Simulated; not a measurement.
# MgZn5S6: a closer look at a trial structure, part 3 of 4

Aim: for this structure of MgZn5S6, compute bands, density of states and charges, tighten the relaxation and compute its phonons.

DFT PBE, scalar-relativistic, plane waves, PAW. The steps go on from the part before.

## 4. Tight relaxation for the response runs, on the response runs' mesh and smearing

input.yaml reads:

```yaml
crystal:
  lattice:
    - [3.8767270994, 0.0, 0.0]
    - [-1.9383635497, 3.3573441516, 0.0]
    - [0.0, 0.0, 19.0320949971]
  atoms:
    - { symbol: Mg, position: [0.3333333333, 0.6666666667, 0.1665510649] }
    - { symbol: Zn, position: [0.0, 0.0, 0.9959130139] }
    - { symbol: Zn, position: [0.0, 0.0, 0.5021333815] }
    - { symbol: Zn, position: [0.6666666667, 0.3333333333, 0.6668207647] }
    - { symbol: Zn, position: [0.6666666667, 0.3333333333, 0.3376654703] }
    - { symbol: Zn, position: [0.3333333333, 0.6666666667, 0.8312198176] }
    - { symbol: S, position: [0.0, 0.0, 0.1196553576] }
    - { symbol: S, position: [0.0, 0.0, 0.6262935995] }
    - { symbol: S, position: [0.3333333333, 0.6666666667, 0.2964434297] }
    - { symbol: S, position: [0.6666666667, 0.3333333333, 0.7907283733] }
    - { symbol: S, position: [0.6666666667, 0.3333333333, 0.4614318276] }
    - { symbol: S, position: [0.3333333333, 0.6666666667, 0.9551438994] }
basis:
  ecutwfc: 420
kpoints:
  mp_grid: { grid: [12, 12, 2] }
hamiltonian:
  xc: pbe
scf:
  occupations: { method: fixed }
output:
  forces: true
  stress: true
  eigenvalues: true
relax:
  adjacent_minimum: "off"
  f_tol: 0.001
  max_steps: 60
  cell: { stress_tol: 0.01 }
```

Command:

```console
> dft run input.yaml --threads 4 --pin off --max-ram 8192MiB --backend cpu --events-out ev --progress --plain --runs-dir out
```

What it wrote:

```text
Warning: RAYON_NUM_THREADS=4 ignored (pool sized by the plan → 4); use --threads N
Engine: dft, x86_64-unknown-linux-gnu
Pseudopotentials: kind: paw
Pseudopotential: Mg, paw, valence charge 10, recommended cutoff 420 eV (normal), Mg.paw
Pseudopotential: Zn, paw, valence charge 12, recommended cutoff 420 eV (normal), Zn.paw
Pseudopotential: S, paw, valence charge 6, recommended cutoff 420 eV (normal), S.paw
Functional definition: PBE
  parameter kappa = 0.804
  parameter beta = 0.06672455060314922
  exchange = pbe_x(kappa = kappa, mu = beta*pi^2/3)
  correlation = pbe_c(beta = beta)
Crystal: 12 atoms, lattice volume = 247.712 Å³
Basis set: ecut = 420 eV, 4911 PW (Γ), exchange–correlation on 54×54×256 points (8 copies of the dense FFT grid, shifted against one another)
Bands: 65, of which v1, the nominal top of the filled ones, is band 53 counted from 1 (52 counted from 0)
Symmetry: 6 space group operations
Space group: P3m1 (ITA 156), of the structure as read, at distance tolerance 6.3e-5 Å
k-points: 38 of 288 (time reversal used)
Non-local potential: Mg, projectors of the file, l = 0: 3, l = 1: 2, l = 2: 1
Non-local potential: Zn, projectors of the file, l = 0: 2, l = 1: 2, l = 2: 3, l = 3: 1
Non-local potential: S, projectors of the file, l = 0: 2, l = 1: 2, l = 2: 2
PAW form: soft (Blöchl's): semilocal exchange-correlation on the pseudo side does not see the compensation charge
PAW one-centre angular grid: Mg, 110 points (default); XC on 64 Gauss nodes
PAW one-centre angular grid: Zn, 590 points (default); XC on 64 Gauss nodes
PAW one-centre angular grid: S, 110 points (default); XC on 64 Gauss nodes
Initial density: superposition of atomic densities (neutral atoms: chi_scale 0, normalization atom), corrected by the library's trained network
Initial wavefunctions: pseudopotential atomic-orbital guess
Functional: x = pbe(κ = 0.804, μ = 0.2195149727645171), c = pbe(β = 0.06672455060314922)
SCF iter   1: F=—  HF=-23942.310169 eV  |F-HF|=—  |Δ(HF+E_count)|=         —  Δρ=7.20e-4  dr2=3.53e-3  ethr=1.77e-3  ⟨swp⟩=4.8  Hψ=9050  notcnv=0  defer=314
preconditioner: auto → Resta (q_TF=auto, 2.368 Å⁻¹)  ε∞=6.0  [insulator: Δε(μ)=2.098 eV  Ē_g=10.483 eV  n_scr=68 (ndim 8)  ℏωp=23.4 eV  f_vac=0.034  ε∞_Penn≈6.0]
SCF iter   2: F=—  HF=-23942.308822 eV  |F-HF|=—  |Δ(HF+E_count)|=   1.35e-3  Δρ=3.96e-4  dr2=9.31e-4  ethr=3.33e-6  ⟨swp⟩=2.3  Hψ=4942  notcnv=0  defer=380
SCF iter   3: F=—  HF=-23942.308860 eV  |F-HF|=—  |Δ(HF+E_count)|=   3.73e-5  Δρ=1.83e-4  dr2=8.69e-5  ethr=8.78e-7  ⟨swp⟩=2.0  Hψ=4365  notcnv=0  defer=380
SCF iter   4: F=—  HF=-23942.308868 eV  |F-HF|=—  |Δ(HF+E_count)|=   8.45e-6  Δρ=9.02e-5  dr2=3.15e-5  ethr=8.19e-8  ⟨swp⟩=2.0  Hψ=4285  notcnv=0  defer=294
SCF iter   5: F=—  HF=-23942.308868 eV  |F-HF|=—  |Δ(HF+E_count)|=   4.47e-8  Δρ=5.47e-5  dr2=9.94e-6  ethr=2.97e-8  ⟨swp⟩=2.0  Hψ=4289  notcnv=0  defer=301
SCF iter   6: F=—  HF=-23942.308868 eV  |F-HF|=—  |Δ(HF+E_count)|=   4.46e-9  Δρ=1.61e-5  dr2=9.63e-7  ethr=9.38e-9  ⟨swp⟩=2.0  Hψ=3947  notcnv=0  defer=327
SCF iter   7: F=-23942.308869 eV  HF=-23942.308869 eV  |F-HF|=1.77e-8  |Δ(HF+E_count)|=   4.36e-7  Δρ=4.92e-6  dr2=8.04e-8  ethr=9.43e-11  ⟨swp⟩=13.2  Hψ=16375  notcnv=0
SCF 1 converged in 7 iterations: F = -23942.308869 eV  dr2 = 8.04e-8
relax step   1: F+E_penalty+E_count = -23942.30886852 eV  Δ(F+E_penalty+E_count) = +0.000e0 eV  max|allowed force component| = 2.602e-3 eV/Å  Δτ_max = 0.0000 Å  P = +0.000 GPa  Ω = 247.712 Å³  (7 SCF iters, dr2 threshold 1.00e-7 eV, accepted)
Crystal: 12 atoms, lattice volume = 247.714 Å³
Initial density: handed on by an earlier stage of this run
Initial wavefunctions: those handed on with the density
iter 1 solved again at ethr=3.17e-10 eV; its pass at ethr=3.10e-3 eV (dr2=3.36e-7 eV) is discarded
SCF iter   1: F=—  HF=-23942.308947 eV  |F-HF|=—  |Δ(HF+E_count)|=         —  Δρ=1.04e-5  dr2=3.54e-7  ethr=3.17e-10  ⟨swp⟩=2.0  Hψ=8816  notcnv=0  defer=1
preconditioner: auto → Resta (q_TF=auto, 2.368 Å⁻¹)  ε∞=6.0  [insulator: Δε(μ)=2.112 eV  Ē_g=10.468 eV  n_scr=68 (ndim 8)  ℏωp=23.4 eV  f_vac=0.034  ε∞_Penn≈6.0]
SCF iter   2: F=—  HF=-23942.308869 eV  |F-HF|=—  |Δ(HF+E_count)|=   7.78e-5  Δρ=5.63e-6  dr2=1.32e-7  ethr=3.17e-10  ⟨swp⟩=2.0  Hψ=4270  notcnv=0  defer=1
SCF iter   3: F=—  HF=-23942.308869 eV  |F-HF|=—  |Δ(HF+E_count)|=   7.30e-9  Δρ=3.22e-6  dr2=1.64e-8  ethr=1.25e-10  ⟨swp⟩=2.0  Hψ=4245  notcnv=0  defer=1
SCF iter   4: F=—  HF=-23942.308869 eV  |F-HF|=—  |Δ(HF+E_count)|=   4.17e-9  Δρ=1.22e-6  dr2=3.57e-9  ethr=1.55e-11  ⟨swp⟩=2.0  Hψ=3904  notcnv=0  defer=1
SCF iter   5: F=—  HF=-23942.308869 eV  |F-HF|=—  |Δ(HF+E_count)|=  3.09e-10  Δρ=4.94e-7  dr2=9.34e-10  ethr=3.37e-12  ⟨swp⟩=2.0  Hψ=3902  notcnv=0  defer=1
SCF iter   6: F=-23942.308869 eV  HF=-23942.308869 eV  |F-HF|=1.89e-10  |Δ(HF+E_count)|=   1.08e-9  Δρ=1.92e-7  dr2=1.57e-10  ethr=1.00e-12  ⟨swp⟩=6.8  Hψ=10844  notcnv=0
SCF 2 converged in 6 iterations: F = -23942.308869 eV  dr2 = 1.57e-10
relax step   2: F+E_penalty+E_count = -23942.30886878 eV  Δ(F+E_penalty+E_count) = -2.543e-7 eV  max|allowed force component| = 8.124e-4 eV/Å  Δτ_max = 0.0002 Å  P = -0.000 GPa  Ω = 247.714 Å³  energy of the carried Pulay correction = -6.528e-7 eV  (6 SCF iters, dr2 threshold 4.23e-10 eV, accepted)
Initial wavefunctions: pseudopotential atomic-orbital guess (no wavefunctions were taken with the density)
iter 1 solved again at ethr=3.40e-8 eV; its pass at ethr=3.10e-3 eV (dr2=3.60e-5 eV) is discarded
SCF iter   1: F=—  HF=-23942.308851 eV  |F-HF|=—  |Δ(HF+E_count)|=         —  Δρ=2.62e-6  dr2=1.44e-8  ethr=3.40e-8  ⟨swp⟩=3.2  Hψ=15825  notcnv=0  defer=377
preconditioner: auto → Resta (q_TF=auto, 2.368 Å⁻¹)  ε∞=6.0  [insulator: Δε(μ)=2.112 eV  Ē_g=10.484 eV  n_scr=68 (ndim 8)  ℏωp=23.4 eV  f_vac=0.034  ε∞_Penn≈6.0]
SCF iter   2: F=—  HF=-23942.308872 eV  |F-HF|=—  |Δ(HF+E_count)|=   2.14e-5  Δρ=1.27e-6  dr2=3.62e-9  ethr=1.35e-11  ⟨swp⟩=3.0  Hψ=6276  notcnv=0  defer=324
SCF iter   3: F=—  HF=-23942.308872 eV  |F-HF|=—  |Δ(HF+E_count)|=  9.46e-11  Δρ=8.44e-7  dr2=1.62e-9  ethr=3.42e-12  ⟨swp⟩=1.1  Hψ=2277  notcnv=0  defer=324
SCF iter   4: F=—  HF=-23942.308872 eV  |F-HF|=—  |Δ(HF+E_count)|=  2.26e-10  Δρ=4.63e-7  dr2=4.31e-10  ethr=1.52e-12  ⟨swp⟩=2.1  Hψ=3016  notcnv=0  defer=324
SCF iter   5: F=—  HF=-23942.308872 eV  |F-HF|=—  |Δ(HF+E_count)|=  1.02e-10  Δρ=1.73e-7  dr2=6.90e-11  ethr=1.00e-12  ⟨swp⟩=2.1  Hψ=4187  notcnv=0  defer=324
SCF iter   6: F=-23942.308872 eV  HF=-23942.308872 eV  |F-HF|=0.00e0  |Δ(HF+E_count)|=  3.64e-11  Δρ=3.80e-8  dr2=1.73e-12  ethr=1.00e-12  ⟨swp⟩=15.3  Hψ=17314  notcnv=0
SCF 3 converged in 6 iterations: F = -23942.308872 eV  dr2 = 1.73e-12
relax step   3: F+E_penalty+E_count = -23942.30887208 eV  Δ(F+E_penalty+E_count) = -3.303e-6 eV  max|allowed force component| = 8.138e-4 eV/Å  Δτ_max = 0.0000 Å  P = -0.000 GPa  Ω = 247.714 Å³  stress off target by 1.44e-3 GPa  SCF on the basis re-selected at this cell (its energy is not comparable with the rows above)  (6 SCF iters)
basis re-selected at this cell: Δ(F+E_penalty+E_count) = -3.303e-6 eV, ΔP = -0.000 GPa vs the last step (what re-selecting the basis moved, of the pressure what is left beyond the Pulay correction that the steps carried, after the strain that the cell walked since its last selection, with what the two solves' SCF thresholds leave and, on support functions, any second-order correction that the steps lacked; it is no measure of the basis error at this ecutwfc). This SCF's stress stands 1.44e-3 GPa from its target on what of the cell is left free (relax.cell.stress_tol is 1.00e-2 GPa) and its largest allowed force component is 8.14e-4 eV/Å (relax.f_tol is 1.00e-3 eV/Å): within both
SCF converged after 6 iterations
Free energy (F): -23942.308872 eV
Harris-Foulkes:  -23942.308872 eV  (|F-HF|=0.00e0)
Internal energy: -23942.308872 eV  (E = F + TS)
E sigma→0 (E₀):  -23942.308872 eV
Fermi energy:    5.101450 eV
--- Per-component energies (eV) ---
  E_band       = -370.494500
  E_kinetic    = 1372.564629
  E_local      = -12371.649159  (includes V_loc(G=0)·N_el)
  E_nonlocal   = 3338.912091
  E_hartree    = 5079.461747
  E_xc         = -1297.183721
  E_vxc        = -821.301000  (∫ρ·V_xc dr)
  E_paw        = -13037.258643  (= ΣΔE_a)
  E_vpaw       = -2047.942869  (= ΣTr[D̂ρ^β])
  E_aug_tail   = -0.001749  (compensation charges beyond the density's cutoff)
  E_ewald      = -7027.154067
  E_smearing   = -0.000000  (= −TS)
  E_closure    = 0.000000  (closes the sum)
  Σ components = -23942.308872   (vs F -23942.308872, Δ=0.00e0)
--- Forces (eV/Å), atoms counted from 1 ---
  atom   1  Mg     0.00000000     0.00000000    -0.00053259
  atom   2  Zn    -0.00000000    -0.00000000     0.00068248
  atom   3  Zn     0.00000000     0.00000000     0.00041517
  atom   4  Zn    -0.00000000    -0.00000000     0.00064434
  atom   5  Zn     0.00000000     0.00000000     0.00025368
  atom   6  Zn    -0.00000000    -0.00000000     0.00070714
  atom   7  S      0.00000000    -0.00000000    -0.00036857
  atom   8  S      0.00000000     0.00000000    -0.00043095
  atom   9  S     -0.00000000    -0.00000000     0.00052957
  atom  10  S      0.00000000     0.00000000    -0.00065757
  atom  11  S     -0.00000000    -0.00000000    -0.00042461
  atom  12  S      0.00000000     0.00000000    -0.00081342
  max |Σ_I F_I| component: 4.67e-6 eV/Å
--- Stress (GPa, compression-positive) ---
        0.000586       0.000000       0.000000
       -0.000000       0.000586      -0.000000
        0.000000      -0.000000      -0.001445
  P = ⅓ Tr σ = -0.0001 GPa (-0.001 kbar)
--- Band table (eV; the first three rows and the last of 38) ---
  k-point 0: bands = ["-69.2876", "-36.0440", "-36.0440", "-36.0403", "-7.7094", "-7.5462", "-7.3797", "-7.0841", "-6.9749", "-6.6696", "-1.0412", "-1.0348", "-1.0348", "-1.0301", "-1.0190", "-1.0190", "-0.9794", "-0.9794", "-0.9646", "-0.9646", "-0.9452", "-0.9427", "-0.9427", "-0.8295", "-0.6091", "-0.6091", "-0.5949", "-0.5949", "-0.5836", "-0.5836", "-0.5739", "-0.5739", "-0.5540", "-0.5540", "-0.5037", "0.2372", "1.2214", "1.6258", "3.2993", "3.6688", "4.2362", "4.2362", "4.3818", "4.3818", "4.5178", "4.5178", "4.7652", "4.7652", "4.9282", "4.9282", "5.0450", "5.1014", "5.1014", "7.2133", "8.1729", "8.2437", "8.3380", "8.4615", "9.5699", "11.4209", "11.5261", "11.5261", "11.6621", "11.7430", "11.8356"]
  k-point 1: bands = ["-69.2876", "-36.0440", "-36.0440", "-36.0403", "-7.7010", "-7.5777", "-7.3139", "-7.1710", "-6.9220", "-6.6783", "-1.0416", "-1.0348", "-1.0348", "-1.0240", "-1.0190", "-1.0190", "-0.9794", "-0.9794", "-0.9706", "-0.9646", "-0.9646", "-0.9427", "-0.9427", "-0.7660", "-0.6091", "-0.6091", "-0.5948", "-0.5948", "-0.5863", "-0.5836", "-0.5836", "-0.5739", "-0.5739", "-0.5540", "-0.5540", "0.4465", "0.7940", "2.2023", "2.6200", "4.2416", "4.2416", "4.3476", "4.3594", "4.3594", "4.5586", "4.5586", "4.6652", "4.7198", "4.7198", "4.9605", "4.9605", "5.0907", "5.0907", "7.5978", "7.6756", "8.2750", "8.4118", "8.5118", "9.5797", "11.5503", "11.5503", "11.5632", "11.6291", "11.7369", "11.7369"]
  k-point 2: bands = ["-69.2876", "-36.0442", "-36.0441", "-36.0402", "-7.6661", "-7.5058", "-7.3412", "-7.0530", "-6.9465", "-6.6433", "-1.0438", "-1.0368", "-1.0256", "-1.0225", "-1.0138", "-1.0092", "-0.9754", "-0.9685", "-0.9617", "-0.9525", "-0.9444", "-0.9318", "-0.9300", "-0.8236", "-0.6182", "-0.6111", "-0.6021", "-0.5942", "-0.5903", "-0.5856", "-0.5756", "-0.5710", "-0.5625", "-0.5519", "-0.4783", "0.3001", "1.2485", "1.6482", "3.2312", "3.5498", "3.9363", "4.0851", "4.1551", "4.2065", "4.2916", "4.4233", "4.4929", "4.6533", "4.6981", "4.7249", "4.8606", "5.0052", "5.0468", "7.6355", "8.4724", "8.5631", "8.6565", "8.7955", "9.8085", "11.0974", "11.1956", "11.5137", "11.6506", "11.7531", "11.8321"]
  k-point 37: bands = ["-69.2875", "-36.0465", "-36.0458", "-36.0399", "-6.6936", "-6.6704", "-6.6628", "-6.6624", "-6.5290", "-6.2117", "-0.9580", "-0.9235", "-0.9151", "-0.8916", "-0.8860", "-0.8551", "-0.8319", "-0.8229", "-0.8166", "-0.7017", "-0.6806", "-0.6780", "-0.6390", "-0.6359", "-0.6291", "-0.6240", "-0.6057", "-0.5954", "-0.5759", "-0.5698", "-0.3739", "-0.3455", "-0.3065", "-0.3053", "-0.2908", "0.6302", "0.6389", "0.6728", "0.6761", "0.8528", "1.8420", "1.9768", "2.1244", "2.2648", "2.3038", "2.6386", "2.7844", "3.3431", "3.4512", "3.5348", "3.5925", "3.6978", "3.7153", "9.5592", "9.7745", "9.8792", "9.9320", "10.0508", "10.4572", "11.0423", "11.3817", "11.4528", "11.5703", "11.5708", "12.0450"]
--- Relaxed structure (2 steps of the walk, 2 accepted, 1 SCFs on fresh bases) ---
  F+E_penalty+E_count = -23942.30887208 eV   max|allowed force component| = 8.138e-4 eV/Å   (the final SCF, on the basis selected at the relaxed cell)
  cell:  # Å, volume = 247.7144 Å³
    - [3.8766975191105524, 0.0, 4.528777505117302e-21]
    - [-1.9383487595552762, 3.357318534337847, -2.2643887525597494e-21]
    - [2.2233219282247188e-20, -1.8676457239343834e-32, 19.03254060471274]
  atoms:
    - { symbol: Mg, position: [0.33333333333333337, 0.6666666666666667, 0.16654244188716705] }
    - { symbol: Zn, position: [-3.266200083683708e-22, 1.1759760714732002e-33, 0.9959121150184876] }
    - { symbol: Zn, position: [1.8506124825932314e-21, -1.4245563792642859e-33, 0.5021384745172809] }
    - { symbol: Zn, position: [0.6666666666666667, 0.33333333333333337, 0.6668251248731625] }
    - { symbol: Zn, position: [0.6666666666666667, 0.33333333333333337, 0.3376723299106263] }
    - { symbol: Zn, position: [0.33333333333333337, 0.6666666666666667, 0.8312208551669757] }
    - { symbol: S, position: [-2.7486740901099025e-21, 2.399756048290842e-33, 0.11964779305324988] }
    - { symbol: S, position: [2.1603205279260313e-22, -1.2715838821620808e-33, 0.6262941940355865] }
    - { symbol: S, position: [0.33333333333333337, 0.6666666666666667, 0.2964510080270496] }
    - { symbol: S, position: [0.6666666666666667, 0.33333333333333337, 0.7907257782780598] }
    - { symbol: S, position: [0.6666666666666667, 0.33333333333333337, 0.46143293175302813] }
    - { symbol: S, position: [0.33333333333333337, 0.6666666666666667, 0.9551369534793247] }
```

Run time: 45 s. Hardware: 4 threads of Intel Xeon Platinum 8259CL at 2.50GHz (Skylake/Cascade Lake), shared host; peak memory 0.96 GiB.

The steps of the relaxation:

```
step  E - E(step 1) (eV/cell)  largest force component (eV/Å)  pressure (GPa)  volume (Å³)
   1                   0.0000                          0.0026            0.00       247.71
   2                   0.0000                          0.0008            0.00       247.71
   3                   0.0000                          0.0008            0.00       247.71
```

Step 1 is the start. Step 3 repeats the geometry before it on a plane-wave basis chosen anew for that cell, so its energy need not be comparable with the rows above.

|  | before | after | change |
| --- | --- | --- | --- |
| a (Å) | 3.877 | 3.877 | 0.0 % |
| b (Å) | 3.877 | 3.877 | 0.0 % |
| c (Å) | 19.032 | 19.033 | 0.0 % |
| volume (Å³/atom) | 20.64 | 20.64 | 0.0 % |
| shortest distance (Å) | 2.355 | 2.355 | 0.0 % |
| space group (0.01 Å) | P3m1 | P3m1 | same |

Forces and stress were held to the start's 6 operations: a distortion of lower symmetry was not tested.

## 5. A further run, with the input changed

input.yaml: that of step 4 with these lines changed.

```diff
@@ -28,4 +28,4 @@
   forces: true
+  eigenvalues: true
   stress: true
-  eigenvalues: true
 relax:
@@ -35 +35,2 @@
   cell: { stress_tol: 0.01 }
+total_charge: -1
```

Command:

```console
> dft run input.yaml --threads 4 --pin off --max-ram 8192MiB --backend cpu --events-out ev --progress --plain --runs-dir out
```

What it wrote:

```text
Error: inconsistent input (scf.occupations.method, magnetization): a σ = 0 step fill (method: fixed, or a smearing width below the step floor) cannot realise an odd electron count (107) without a locked total moment — the per-k integer fill puts the same N_el/2 bands in each spin channel; set magnetization.spin_polarized: true with magnetization.spin_locking.lock_magnetization: hard and an odd magnetization.initial_magnetization (the unpaired electron then fills one channel), or use a smearing method with a finite width, such as fermi_dirac
```

Run time: 0.09 s. Hardware: 4 threads of Intel Xeon Platinum 8259CL at 2.50GHz (Skylake/Cascade Lake), shared host; peak memory 0.098 GiB.

## 6. Reading the log

Nothing was computed: the input was turned down at the start. The line that matters: «inconsistent input (scf.occupations.method, magnetization): a σ = 0 step fill (method: fixed, or a smearing width below the step floor) cannot realise an odd electron count (107) without a locked total moment ...»

The typed charge leaves an electron count that fixed occupations can't fill in whole bands.

Remedy: remove the charge, or use smearing if the charged cell is meant.

(Continued in part 4 of 4.)
